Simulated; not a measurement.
# Numerical settings for Np⁸⁹⁺

Aim: see which numerical settings matter for the neptunium ion Np89+. Each run changes a setting or two against a run with the defaults. The defaults are a mesh step of 0.008 in ln r, a mesh end at 40 bohr or more, Anderson mixing 0.5 over 9 steps and a tight residual threshold, with the energy settled to 1e-9 hartree as well; every run has a cap on iterations.

The numbers are computed with a radial shooting solver on a logarithmic mesh, Libxc functionals (scalar-relativistic Kohn-Sham, r2SCAN, spin-polarised, spherical densities, finite nucleus), except any that are marked as measured or tabulated.

### Step 1. Starting point

- element: neptunium (Z = 93)
- charge: +89
- electrons: 4
- configuration: [He] 2s2
- nuclear rms radius: 5.7436 fm

Outer shells as boxes (Hund's rule):

Np⁸⁹⁺
```
[He] core
2s [↑↓]
```

In the logs a row gives level, spin channel, occupation and eigenvalue; Etot, Ekin, Encl (electron-nucleus), Eh (Hartree) and Exc are energies, all in hartree; err is the last residual, it the number of iterations.

### Step 2. Default settings

Input:

```text
Z 93
configuration [He] 2s2
relativity scalar-relativistic
functional r2scan,r2scan
spin polarised
nucleus finite rms 5.7436 fm
c 137.035999084
max_iterations 65
```

Command:

```sh
$ python run_ks.py task.json out
```

This one command runs every case of the session in turn.

Log:

```text
1s      1   1.0000       -4838.06549424
2s      1   1.0000       -1220.27503139
1s      2   1.0000       -4838.06549424
2s      2   1.0000       -1220.27503139
Etot -12355.767641918312
Ekin 16464.176058824523
Encl -28997.30073227751
Eh 272.165113751764
Exc -94.8080822170914
err 1.2582160607807112e-06
it 8
```

Run time: 0.04 s. Hardware: 1 thread of Arm Neoverse V2, shared host; peak memory 0.24 GiB.

2s is the highest filled level (-33205 eV).

Radial moments (bohr):

| level | occupation | energy (eV) | <r> | outermost maximum (interpolated) | 90 % within | nodes |
| --- | --- | --- | --- | --- | --- | --- |
| 1s | 2 | -131650 | 0.01339 | 0.00796 | 0.0248 | 0 |
| 2s | 2 | -33205 | 0.05450 | 0.0465 | 0.0848 | 1 |

The radial density on a logarithmic grid:

| r (bohr) | 4πr²ρ (e/bohr) |
| --- | --- |
| 0.000538 | 9.887 |
| 0.000712 | 14.51 |
| 0.000942 | 21.03 |
| 0.00125 | 30.02 |
| 0.00164 | 41.63 |
| 0.00217 | 56.83 |
| 0.00287 | 75.02 |
| 0.00379 | 94.71 |
| 0.00502 | 112.7 |
| 0.00664 | 123.9 |
| 0.00878 | 122.6 |
| 0.0115 | 106.4 |
| 0.0153 | 77.91 |
| 0.0202 | 49.79 |
| 0.0267 | 35.93 |
| 0.0353 | 38.01 |
| 0.0467 | 40.88 |
| 0.0618 | 30.70 |
| 0.0812 | 14.00 |
| 0.107 | 3.216 |
| 0.142 | 0.3131 |

### Step 3. Mesh step in ln r 0.2

Changes since step 2:

```diff
@@ -7,2 +7,3 @@
 c 137.035999084
+mesh_step 0.2
 max_iterations 65
```

Log:

```text
Etot -42431.82785129046
Ekin -19705.76735440306
Encl -22795.94510875903
Eh 141.46416178748186
Exc -71.5795499158508
err 64.88898961463566
it 65
```

Run time: 0.08 s. Hardware: 1 thread of Arm Neoverse V2, shared host; peak memory 0.24 GiB.

At least one occupied level has no bound solution here (a level that could not be solved has no row), so no value is taken from this run.

### Step 4. Mesh step in ln r 0.12

Changes since step 3:

```diff
@@ -7,3 +7,3 @@
 c 137.035999084
-mesh_step 0.2
+mesh_step 0.12
 max_iterations 65
```

Log:

```text
2s      1   1.0000       -4884.28072499
2s      2   1.0000       -4884.28072390
Etot -33497.15969374229
Ekin -10249.858939791018
Encl -23318.19522337252
Eh 143.75060910699494
Exc -72.85613968574306
err 4.449582887455943e-06
it 65
```

It took 0.08 s on 1 thread of Arm Neoverse V2, shared host; peak memory 0.24 GiB.

An occupied level is unbound or could not be solved, so this is no valid solution, whatever the residual; it is left out below.

### Step 5. Mesh step in ln r 0.012

Changes since step 4:

```diff
@@ -7,3 +7,3 @@
 c 137.035999084
-mesh_step 0.12
+mesh_step 0.012
 max_iterations 65
```

Log:

```text
1s      1   1.0000       -4838.06549443
2s      1   1.0000       -1220.27503158
1s      2   1.0000       -4838.06549443
2s      2   1.0000       -1220.27503158
Etot -12355.767642534462
Ekin 16464.17605855826
Encl -28997.30073265574
Eh 272.16511378416567
Exc -94.80808222114459
err 1.1932199357590966e-06
it 8
```

Run time: 0.03 s. Hardware: 1 thread of Arm Neoverse V2, shared host; peak memory 0.24 GiB.

Change of E against the default run: -0.0006161 mhartree.

### Step 6. Mesh end (bohr) 30

Changes since step 5:

```diff
@@ -7,3 +7,3 @@
 c 137.035999084
-mesh_step 0.012
+mesh_end 30
 max_iterations 65
```

Log:

```text
1s      1   1.0000       -4838.06549422
2s      1   1.0000       -1220.27503138
1s      2   1.0000       -4838.06549422
2s      2   1.0000       -1220.27503138
Etot -12355.767641902406
Ekin 16464.176058758854
Encl -28997.30073219539
Eh 272.16511375113635
Exc -94.80808221700934
err 1.2589343187969721e-06
it 8
```

Wall time 0.04 s (1 thread of Arm Neoverse V2, shared host); peak memory 0.24 GiB.

Change of E against the default run: under 1e-4 mhartree.

### Step 7. Mesh end (bohr) 20

Changes since step 6:

```diff
@@ -7,3 +7,3 @@
 c 137.035999084
-mesh_end 30
+mesh_end 20
 max_iterations 65
```

Log:

```text
1s      1   1.0000       -4838.06549415
2s      1   1.0000       -1220.27503141
1s      2   1.0000       -4838.06549415
2s      2   1.0000       -1220.27503141
Etot -12355.767641843468
Ekin 16464.176058641202
Encl -28997.30073202154
Eh 272.1651137545413
Exc -94.80808221767012
err 1.2599863304560065e-06
it 8
```

It took 0.04 s on 1 thread of Arm Neoverse V2, shared host; peak memory 0.24 GiB.

Change of E against the default run: under 1e-4 mhartree.

### Step 8. Residual threshold 1e-05

Changes since step 7:

```diff
@@ -7,3 +7,3 @@
 c 137.035999084
-mesh_end 20
+threshold 1e-05
 max_iterations 65
```

Log:

```text
1s      1   1.0000       -4838.06549424
2s      1   1.0000       -1220.27503139
1s      2   1.0000       -4838.06549424
2s      2   1.0000       -1220.27503139
Etot -12355.767641918312
Ekin 16464.176058824523
Encl -28997.30073227751
Eh 272.165113751764
Exc -94.8080822170914
err 1.2582160607807112e-06
it 8
```

It took 0.04 s on 1 thread of Arm Neoverse V2, shared host; peak memory 0.24 GiB.

Change of E against the default run: under 1e-4 mhartree.

### Step 9. Residual threshold 1e-16

Changes since step 8:

```diff
@@ -7,3 +7,3 @@
 c 137.035999084
-threshold 1e-05
+threshold 1e-16
 max_iterations 65
```

Log:

```text
1s      1   1.0000       -4838.06549428
2s      1   1.0000       -1220.27503110
1s      2   1.0000       -4838.06549428
2s      2   1.0000       -1220.27503110
Etot -12355.767641950168
Ekin 16464.1760601863
Encl -28997.30073367271
Eh 272.1651137568283
Exc -94.80808222058485
err 1.935989579706292e-12
it 65
```

Wall time 0.2 s (1 thread of Arm Neoverse V2, shared host); peak memory 0.24 GiB.

Not converged, so its numbers are not used.

### Step 10. Mixing 1.5

Changes since step 9:

```diff
@@ -7,3 +7,3 @@
 c 137.035999084
-threshold 1e-16
+mixing 1.5
 max_iterations 65
```

Log:

```text
1s      1   1.0000       -4838.06549424
2s      1   1.0000       -1220.27503115
1s      2   1.0000       -4838.06549424
2s      2   1.0000       -1220.27503115
Etot -12355.767641939847
Ekin 16464.176059944155
Encl -28997.30073342054
Eh 272.1651137566369
Exc -94.80808222009952
err 2.535108984855971e-06
it 11
```

It took 0.06 s on 1 thread of Arm Neoverse V2, shared host; peak memory 0.24 GiB.

Change of E against the default run: under 1e-4 mhartree.

### Step 11. Mixing history 1, mixing 0.05

Changes since step 10:

```diff
@@ -7,3 +7,4 @@
 c 137.035999084
-mixing 1.5
+history 1
+mixing 0.05
 max_iterations 65
```

Log:

```text
1s      1   1.0000       -4842.48239425
2s      1   1.0000       -1222.25596731
1s      2   1.0000       -4842.48239425
2s      2   1.0000       -1222.25596731
Etot -12355.832110954892
Ekin 16473.149494558216
Encl -29006.423387888844
Eh 272.2827916343085
Exc -94.84100925857234
err 3.446519784729929
it 65
```

Run time: 0.35 s. Hardware: 1 thread of Arm Neoverse V2, shared host; peak memory 0.24 GiB.

Not converged, so its numbers are not used.

### Step 12. Mixing history 1, mixing 0.8

Changes since step 11:

```diff
@@ -8,3 +8,3 @@
 history 1
-mixing 0.05
+mixing 0.8
 max_iterations 65
```

Log:

```text
1s      1   1.0000       -4838.06550257
2s      1   1.0000       -1220.27503542
1s      2   1.0000       -4838.06550257
2s      2   1.0000       -1220.27503542
Etot -12355.76764197751
Ekin 16464.176078038116
Encl -28997.300751740022
Eh 272.1651140124917
Exc -94.80808228809667
err 6.908263373468417e-06
it 12
```

Wall time 0.06 s (1 thread of Arm Neoverse V2, shared host); peak memory 0.24 GiB.

Change of E against the default run: under 1e-4 mhartree.

### Step 13. Mixing history 20

Changes since step 12:

```diff
@@ -7,4 +7,3 @@
 c 137.035999084
-history 1
-mixing 0.8
+history 20
 max_iterations 65
```

Log:

```text
1s      1   1.0000       -4838.06549424
2s      1   1.0000       -1220.27503139
1s      2   1.0000       -4838.06549424
2s      2   1.0000       -1220.27503139
Etot -12355.767641918312
Ekin 16464.176058824523
Encl -28997.30073227751
Eh 272.165113751764
Exc -94.8080822170914
err 1.2582160607807112e-06
it 8
```

Run time: 0.04 s. Hardware: 1 thread of Arm Neoverse V2, shared host; peak memory 0.24 GiB.

Change of E against the default run: under 1e-4 mhartree.

### Step 14. Iteration cap 2

Changes since step 13:

```diff
@@ -7,3 +7,2 @@
 c 137.035999084
-history 20
-max_iterations 65
+max_iterations 2
```

Log:

```text
1s      1   1.0000       -4922.82623292
2s      1   1.0000       -1258.07561914
1s      2   1.0000       -4922.82623292
2s      2   1.0000       -1258.07561914
Etot -12356.577094995382
Ekin 16636.03136189153
Encl -29171.571144362315
Eh 274.3983631747692
Exc -95.43567569936755
err 66.21496774759798
it 2
```

Run time: 0.01 s. Hardware: 1 thread of Arm Neoverse V2, shared host; peak memory 0.24 GiB.

The run did not meet its threshold, so it is not used.

### Step 15. Summary of results

| setting | mesh points | iterations | converged | change of E (mhartree) | time |
| --- | --- | --- | --- | --- | --- |
| Default settings | 2189 | 8 | yes | 0 | 0.04 s |
| mesh step in ln r 0.2 | 88 | 65 | no | - | 0.08 s |
| mesh step in ln r 0.12 | 146 | 65 | no | - | 0.08 s |
| mesh step in ln r 0.012 | 1459 | 8 | yes | -0.0006161 | 0.03 s |
| mesh end (bohr) 30 | 2153 | 8 | yes | 0 | 0.04 s |
| mesh end (bohr) 20 | 2102 | 8 | yes | 0 | 0.04 s |
| residual threshold 1e-05 | 2189 | 8 | yes | 0 | 0.04 s |
| residual threshold 1e-16 | 2189 | 65 | no | - | 0.2 s |
| mixing 1.5 | 2189 | 11 | yes | 0 | 0.06 s |
| mixing history 1, mixing 0.05 | 2189 | 65 | no | - | 0.35 s |
| mixing history 1, mixing 0.8 | 2189 | 12 | yes | 0 | 0.06 s |
| mixing history 20 | 2189 | 8 | yes | 0 | 0.04 s |
| iteration cap 2 | 2189 | 2 | no | - | 0.01 s |

In words: A zero stands for a change under the printed digits. No run that converges misses the default energy by more than 1 mhartree. Not converged or rejected: mesh step in ln r 0.2; mesh step in ln r 0.12; residual threshold 1e-16; mixing history 1, mixing 0.05; iteration cap 2.
